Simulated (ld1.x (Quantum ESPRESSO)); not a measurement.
# An ultrasoft potential for F, from input to tests

Task: generate the file, and judge it by its errors in other configurations, its logarithmic derivatives, its ghosts and its cutoff.

Program: ld1.x (Quantum ESPRESSO) 7.5. Reference atom: PBE, scalar-relativistic, spherical and spin-unpolarised. All values are calculated.

## Step 1: The atom and the settings

Typed settings, in words:

| Quantity | Value |
| --- | --- |
| element | fluorine (F, Z = 9) |
| type | ultrasoft |
| frozen core | [He] |
| valence charge | 7 |
| reference configuration | 2s1.75 2p5.25 |
| partial waves | 2s (bound): rcut 0.65, rcutus 0.90 bohr; 2s channel at -1.5 Ry: rcut 0.65, rcutus 0.90 bohr; 2p (bound): rcut 1.15, rcutus 1.25 bohr; 2p channel at 1.2 Ry: rcut 1.15, rcutus 1.25 bohr; 3d channel at -0.05 Ry: rcut 0.85, rcutus 0.95 bohr; 3d channel at 1.6 Ry: rcut 0.85, rcutus 0.95 bohr |
| local potential | all-electron potential smoothed inside 1.20 bohr (lloc = -2) |
| core correction | not asked for |
| augmentation charge | PSQ, inside the norm-conserving radii |

The nodes and maxima of the atom's own shells, from an earlier all-electron run, set the scale for the radii.

All-electron outer shells of the reference configuration (PBE, scalar-relativistic, ld1.x):

| shell | level (eV) | outermost node (bohr) | outermost maximum (bohr) |
| --- | --- | --- | --- |
| 1s | -663.53 | – | 0.11 |
| 2s | -30.02 | 0.24 | 0.76 |
| 2p | -11.22 | – | 0.71 |

## Step 2: Generating the potential

File F.in:

```
 &input
   title='F', zed=9., rel=1, dft='PBE', iswitch=3,
   config='[He] 2s1.75 2p5.25 3d-2',
   nld=3, rlderiv=1.35, eminld=-4.0, emaxld=5.0, deld=0.02
 /
 &inputp
   pseudotype=3, tm=.true., lloc=-2, rcloc=1.20,
   nlcc=.false.,
   which_augfun='PSQ', rmatch_augfun_nc=.true.,
   file_pseudopw='F.UPF', file_wfcaegen='ae.wfc', file_wfcncgen='nc.wfc', file_beta='beta', file_chi='chi', file_wfcusgen='us.wfc'
 /
6
2S  1  0   1.75   0.00  0.65  0.90  0.0
2S  1  0   0.00  -1.50  0.65  0.90  0.0
2P  2  1   5.25   0.00  1.15  1.25  0.0
2P  2  1   0.00   1.20  1.15  1.25  0.0
3D  3  2  -2.00  -0.05  0.85  0.95  0.0
3D  3  2  -2.00   1.60  0.85  0.95  0.0
 &test
   configts(1)='2s1.75 2p5.25'
 /
```

Started as:

```bash
ld1.x < F.in > F.out
```

The output, F.out (without the banner and most projector matrices):

```text
     Program LD1 v.7.5
     --------------------------- All-electron run ----------------------------

     F
     scalar relativistic calculation

     atomic number is  9.00
     dft =PBE   lsd =0 sic =0 latt =0  beta=0.20 tr2=1.0E-14
     Exchange-correlation= PBE
                           (   1   4   3   4   0   0   0)
     mesh =1105 r(mesh) =  99.76081 a.u. xmin = -7.00 dx = 0.01250
     1 Ry =  13.60569312 eV, c = 137.03599908

     n l     nl                  e(Ry)          e(Ha)          e(eV)
     1 0     1S 1( 2.00)       -48.7688       -24.3844      -663.5340
     2 0     2S 1( 1.75)        -2.2066        -1.1033       -30.0218
     2 1     2P 1( 5.25)        -0.8247        -0.4124       -11.2210

     final scf error:  6.3E-15 reached in  28 iterations

     Etot =    -199.143986 Ry,     -99.571993 Ha,   -2709.491965 eV

     Ekin =     198.976598 Ry,      99.488299 Ha,    2707.214525 eV
     Encl =    -476.980055 Ry,    -238.490028 Ha,   -6489.644255 eV
     Eh   =      99.247662 Ry,      49.623831 Ha,    1350.333236 eV
     Exc  =     -20.388191 Ry,     -10.194096 Ha,    -277.395470 eV

     normalization and overlap integrals

     s(1S/1S) =  1.000000  <r> =   0.1763  <r2> =    0.0420  r(max) =   0.1139
     s(2S/2S) =  1.000000  <r> =   1.0031  <r2> =    1.2272  r(max) =   0.7617
     s(2P/2P) =  1.000000  <r> =   1.1037  <r2> =    1.6332  r(max) =   0.7066

     ------------------------ End of All-electron run ------------------------

     --------------------- Generating US pseudopotential ---------------------

      Generating local potential from pseudized AE potential:
      Matching radius rcloc =   1.2000
      Enforcing V''(0)=0 (lloc=-2)

      Local pseudo, rcloc= 1.195 Estimated cut-off energy=    22.02 Ry
      Wfc-us  2S rcutus= 0.907  Estimated cut-off energy=    55.97 Ry
      Wfc-us  2S rcutus= 0.907  Estimated cut-off energy=    57.54 Ry
      Wfc-us  2P rcutus= 1.256  Estimated cut-off energy=    49.70 Ry
      Wfc-us  2P rcutus= 1.256  Estimated cut-off energy=    68.80 Ry
      Wfc-us  3D rcutus= 0.954  Estimated cut-off energy=   111.39 Ry
      Wfc-us  3D rcutus= 0.954  Estimated cut-off energy=   112.81 Ry

     Q pseudized with Bessel functions
     Expected ecutrho=     581.1404 due to l1=  0   l2=  2

     ------------------- End of pseudopotential generation -------------------

     [... the all-electron block is printed once more ...]


     Computing logarithmic derivative in   1.34520
     Computing logarithmic derivative in   1.34520
     Computing the partial wave expansion
     R is outside the sphere for l=    0 j= 0.00
     R is outside the sphere for l=    0 j= 0.00
     R is outside the sphere for l=    1 j= 0.00
     R is outside the sphere for l=    1 j= 0.00
     R is outside the sphere for l=    2 j= 0.00
     R is outside the sphere for l=    2 j= 0.00

     ---------------------- Testing the pseudopotential ----------------------

     F
     scalar relativistic calculation

     atomic number is  9.00   valence charge is  7.00
     dft =PBE   lsd =0 sic =0 latt =0  beta=0.20 tr2=1.0E-14
     mesh =1105 r(mesh) =  99.76081 xmin = -7.00 dx = 0.01250

     n l     nl             e AE (Ry)        e PS (Ry)    De AE-PS (Ry)
     1 0     2S   1( 1.75)       -2.20656       -2.20657        0.00001
     2 1     2P   1( 5.25)       -0.82473       -0.82474        0.00000

     eps = 6.5E-16  iter =  4

     Etot =    -199.143986 Ry,     -99.571993 Ha,   -2709.491965 eV
     Etotps =   -47.997598 Ry,     -23.998799 Ha,    -653.040594 eV

     Ekin =      22.818511 Ry,      11.409256 Ha,     310.461660 eV
     Encl =     -97.999997 Ry,     -48.999998 Ha,   -1333.357882 eV
     Ehrt =      42.474384 Ry,      21.237192 Ha,     577.893431 eV
     Ecxc =      -8.972794 Ry,      -4.486397 Ha,    -122.081080 eV
     Epseu=      -6.317703 Ry,      -3.158851 Ha,     -85.956722 eV

     ---------------------- End of pseudopotential test ----------------------
```

Run time: 1.1 s. Hardware: 1 thread of Neoverse-V1, shared host. This counts the later configuration tests of the new file too.

All-electron and pseudo partial waves u(r) = r·R(r), from the program's wave files:

```tsv
r (bohr)	2p AE	2p PS	2s AE	2s PS
0.062	0.0626	0.0126	-0.4199	0.1560
0.125	0.1958	0.0502	-0.4136	0.3099
0.188	0.3458	0.1104	-0.2211	0.4549
0.250	0.4851	0.1875	0.0270	0.5854
0.312	0.6055	0.2776	0.2732	0.7008
0.375	0.7051	0.3764	0.4938	0.8006
0.438	0.7823	0.4766	0.6741	0.8820
0.500	0.8378	0.5708	0.8106	0.9438
0.562	0.8751	0.6557	0.9089	0.9884
0.625	0.8972	0.7285	0.9748	1.0173
0.688	0.9060	0.7850	1.0118	1.0314
0.750	0.9043	0.8236	1.0254	1.0325
0.812	0.8944	0.8455	1.0212	1.0228
0.875	0.8780	0.8521	1.0030	1.0030
0.938	0.8566	0.8453	0.9742	0.9742
1.000	0.8322	0.8285	0.9385	0.9385
1.062	0.8052	0.8047	0.8978	0.8978
1.125	0.7762	0.7764	0.8532	0.8532
1.188	0.7462	0.7462	0.8068	0.8068
1.250	0.7161	0.7161	0.7605	0.7605
1.312	0.6860	0.6860	0.7145	0.7145
1.375	0.6556	0.6556	0.6685	0.6685
1.438	0.6257	0.6257	0.6238	0.6238
1.500	0.5969	0.5969	0.5815	0.5815
1.562	0.5689	0.5689	0.5410	0.5410
1.625	0.5413	0.5413	0.5019	0.5019
```

## Step 3: Configuration tests

File F.test.in:

```
 &input
   title='F', zed=9., rel=1, dft='PBE', iswitch=2,
   config='[He] 2s1.75 2p5.25 3d-2'
 /
 &test
   file_pseudo='F.UPF', nconf=8,
   configts(1)='2s1.75 2p5.25',
   configts(2)='2s2 2p5',
   configts(3)='2s2 2p4',
   configts(4)='2s2 2p3',
   configts(5)='2s1 2p5',
   configts(6)='2s2 2p2',
   configts(7)='2s2 2p4.5',
   configts(8)='2s1 2p6'
 /
```

Started as:

```bash
ld1.x < F.test.in > F.test.out
```

F.test.out, the pseudopotential blocks:

```text
     ---------------------- Testing the pseudopotential ----------------------

     F
     scalar relativistic calculation

     atomic number is  9.00   valence charge is  7.00
     dft =PBE   lsd =0 sic =0 latt =0  beta=0.20 tr2=1.0E-14
     mesh =1105 r(mesh) =  99.76081 xmin = -7.00 dx = 0.01250

     n l     nl             e AE (Ry)        e PS (Ry)    De AE-PS (Ry)
     1 0     2S   1( 1.75)       -2.20656       -2.20657        0.00001
     2 1     2P   1( 5.25)       -0.82473       -0.82474        0.00000

     eps = 6.5E-16  iter =  4

     Etot =    -199.143986 Ry,     -99.571993 Ha,   -2709.491965 eV
     Etotps =   -47.997598 Ry,     -23.998799 Ha,    -653.040594 eV

     Ekin =      22.818511 Ry,      11.409256 Ha,     310.461660 eV
     Encl =     -97.999997 Ry,     -48.999998 Ha,   -1333.357882 eV
     Ehrt =      42.474384 Ry,      21.237192 Ha,     577.893431 eV
     Ecxc =      -8.972794 Ry,      -4.486397 Ha,    -122.081080 eV
     Epseu=      -6.317703 Ry,      -3.158851 Ha,     -85.956722 eV

     ---------------------- End of pseudopotential test ----------------------

     ---------------------- Testing the pseudopotential ----------------------

     F
     [...]
     n l     nl             e AE (Ry)        e PS (Ry)    De AE-PS (Ry)
     1 0     2S   1( 2.00)       -2.19758       -2.19733       -0.00025
     2 1     2P   1( 5.00)       -0.81670       -0.81655       -0.00015

     eps = 6.4E-15  iter =  7

     Etot =    -199.489330 Ry,     -99.744665 Ha,   -2714.190600 eV
     Etotps =   -48.342925 Ry,     -24.171462 Ha,    -657.738996 eV
     dEtot_ae =      -0.345343 Ry
     dEtot_ps =      -0.345326 Ry,   Delta E=      -0.000017 Ry

     [...]
     ---------------------- End of pseudopotential test ----------------------

     ---------------------- Testing the pseudopotential ----------------------

     F
     [...]
     n l     nl             e AE (Ry)        e PS (Ry)    De AE-PS (Ry)
     1 0     2S   1( 2.00)       -3.48292       -3.47803       -0.00490
     2 1     2P   1( 4.00)       -2.08065       -2.07592       -0.00473

     eps = 1.0E-15  iter = 10

     Etot =    -198.064175 Ry,     -99.032088 Ha,   -2694.800384 eV
     Etotps =   -46.919763 Ry,     -23.459881 Ha,    -638.375896 eV
     dEtot_ae =       1.079811 Ry
     dEtot_ps =       1.077835 Ry,   Delta E=       0.001976 Ry

     [...]
     ---------------------- End of pseudopotential test ----------------------

     ---------------------- Testing the pseudopotential ----------------------

     F
     [...]
     n l     nl             e AE (Ry)        e PS (Ry)    De AE-PS (Ry)
     1 0     2S   1( 2.00)       -4.99731       -4.98507       -0.01224  !
     2 1     2P   1( 3.00)       -3.60167       -3.59367       -0.00800  !

     eps = 4.4E-16  iter = 12

     Etot =    -195.242940 Ry,     -97.621470 Ha,   -2656.415526 eV
     Etotps =   -44.105432 Ry,     -22.052716 Ha,    -600.084975 eV
     dEtot_ae =       3.901046 Ry
     dEtot_ps =       3.892166 Ry,   Delta E=       0.008880 Ry

     [...]
     ---------------------- End of pseudopotential test ----------------------

     ---------------------- Testing the pseudopotential ----------------------

     F
     [...]
     n l     nl             e AE (Ry)        e PS (Ry)    De AE-PS (Ry)
     1 0     2S   1( 1.00)       -3.49542       -3.49108       -0.00434
     2 1     2P   1( 5.00)       -2.08974       -2.08444       -0.00530  !

     eps = 8.4E-15  iter = 11

     Etot =    -196.660171 Ry,     -98.330085 Ha,   -2675.697932 eV
     Etotps =   -45.515346 Ry,     -22.757673 Ha,    -619.267833 eV
     dEtot_ae =       2.483816 Ry
     dEtot_ps =       2.482252 Ry,   Delta E=       0.001563 Ry

     [...]
     ---------------------- End of pseudopotential test ----------------------

     ---------------------- Testing the pseudopotential ----------------------

     F
     [...]
     n l     nl             e AE (Ry)        e PS (Ry)    De AE-PS (Ry)
     1 0     2S   1( 2.00)       -6.70364       -6.69147       -0.01216  !
     2 1     2P   1( 2.00)       -5.34782       -5.35187        0.00405

     eps = 1.3E-16  iter =  9

     Etot =    -190.786158 Ry,     -95.393079 Ha,   -2595.777923 eV
     Etotps =   -39.652091 Ry,     -19.826046 Ha,    -539.494188 eV
     dEtot_ae =       8.357828 Ry
     dEtot_ps =       8.345507 Ry,   Delta E=       0.012321 Ry

     [...]
     ---------------------- End of pseudopotential test ----------------------

     ---------------------- Testing the pseudopotential ----------------------

     F
     [...]
     n l     nl             e AE (Ry)        e PS (Ry)    De AE-PS (Ry)
     1 0     2S   1( 2.00)       -2.80814       -2.80630       -0.00184
     2 1     2P   1( 4.50)       -1.41356       -1.41164       -0.00192

     eps = 4.1E-16  iter =  9

     Etot =    -198.934914 Ry,     -99.467457 Ha,   -2706.647396 eV
     Etotps =   -47.788925 Ry,     -23.894463 Ha,    -650.201452 eV
     dEtot_ae =       0.209072 Ry
     dEtot_ps =       0.208673 Ry,   Delta E=       0.000399 Ry

     [...]
     ---------------------- End of pseudopotential test ----------------------

     ---------------------- Testing the pseudopotential ----------------------

     F
     [...]
     n l     nl             e AE (Ry)        e PS (Ry)    De AE-PS (Ry)
     1 0     2S   1( 1.00)       -2.23280       -2.23366        0.00086
     2 1     2P   1( 6.00)       -0.84819       -0.84881        0.00062

     eps = 3.1E-15  iter =  9

     Etot =    -198.106554 Ry,     -99.053277 Ha,   -2695.376983 eV
     Etotps =   -46.960081 Ry,     -23.480040 Ha,    -638.924445 eV
     dEtot_ae =       1.037432 Ry
     dEtot_ps =       1.037518 Ry,   Delta E=      -0.000086 Ry

     [...]
     ---------------------- End of pseudopotential test ----------------------
```

Excitation and ionisation energies from 2s1.75 2p5.25, with the error of the potential.

| valence configuration | charge | ΔE all-electron (eV) | error AE − PS (meV) |
| --- | --- | --- | --- |
| 2s2 2p5 | 0 | -4.699 | -0.2 |
| 2s2 2p4 | +1 | 14.692 | +27 |
| 2s2 2p3 | +2 | 53.076 | +121 |
| 2s1 2p5 | +1 | 33.794 | +21 |
| 2s2 2p2 | +3 | 113.714 | +168 |
| 2s2 2p4.5 | +0.5 | 2.845 | +5.4 |
| 2s1 2p6 | 0 | 14.115 | -1.2 |

## Step 4: Scattering by logarithmic derivatives

Taken from the files of the generation run. The phase is arctan(r·u′/u) with u = r·R, unwrapped, with energies in Ry. A pole is an energy at which the radial function vanishes at the test radius. The pseudo phase is shifted by a multiple of π to meet the all-electron one at the reference energy. Levels narrower than the energy grid can be missing from the poles. Left out: s, where the overlap operator is not positive , so their phases aren't trusted. The last column is the largest difference on the grid between −1 and +1 Ry.

| channel | radius (bohr) | reference (Ry) | poles AE | poles PS | window around the reference with phases within 0.05 rad (Ry) | largest difference near zero (rad) |
| --- | --- | --- | --- | --- | --- | --- |
| p | 1.34 | -0.82 | 1.11 | 1.11 | the whole range | 0.000 |
| d | 1.34 | -0.05 | none | none | the whole range | 0.000 |

Phases (rad) along the scan:

```tsv
E (Ry)	p AE	p PS	d AE	d PS
-4.00	1.117	1.117	1.280	1.280
-3.52	1.064	1.064	1.269	1.269
-3.04	0.988	0.988	1.258	1.258
-2.56	0.868	0.868	1.245	1.245
-2.08	0.661	0.661	1.230	1.230
-1.60	0.264	0.264	1.214	1.214
-1.12	-0.388	-0.388	1.195	1.195
-0.64	-0.949	-0.949	1.174	1.174
-0.16	-1.253	-1.253	1.149	1.149
0.32	-1.419	-1.419	1.119	1.119
0.80	-1.522	-1.522	1.084	1.084
1.28	-1.594	-1.594	1.041	1.041
1.76	-1.650	-1.650	0.987	0.987
2.24	-1.696	-1.696	0.919	0.919
2.72	-1.737	-1.738	0.830	0.830
3.20	-1.777	-1.777	0.712	0.712
3.68	-1.816	-1.816	0.551	0.551
4.16	-1.857	-1.857	0.334	0.333
4.64	-1.903	-1.902	0.054	0.054
```

## Step 5: Plane-wave convergence, by spherical Bessel functions

This step uses the generator's waves and projectors in a separate script. Basis: spherical Bessel functions vanishing at 20 bohr, q² up to the cutoff; potential fixed at the reference.

No cutoffs are read. The overlap operator is not positive in s (lowest eigenvalue -19.527), so the test is not defined there. The ghost test is not conclusive.

## Step 6: What came out

| quantity | value |
| --- | --- |
| cutoffs | not determined |
| bound ghosts | not determined |
| largest test error (AE − PS) | +168 meV, for 2s2 2p2 |
| largest phase difference near zero energy, channels read | 0.000 rad |
| lowest eigenvalue of the overlap (Bessel basis) | -19.527 (s) |
| density cutoff estimated by the generator | 581 Ry |

**Reading.** The overlap operator is not positive definite in s, so a plane-wave run would break down once the basis is large enough. The worst unpolarised test, 2s2 2p2, is off by 168 meV on 113.7 eV; by total energies transferability rates as fair for so large an energy. That test lies far up in energy; among those under 40 eV, nearer to bonding, the largest error is 27 meV. No cutoffs are read. Ghosts could not be judged. Near zero energy the phases of the channels with partial waves that could be evaluated agree within 0.001 rad. These are tests on the free atom; a crystal test is still owed.
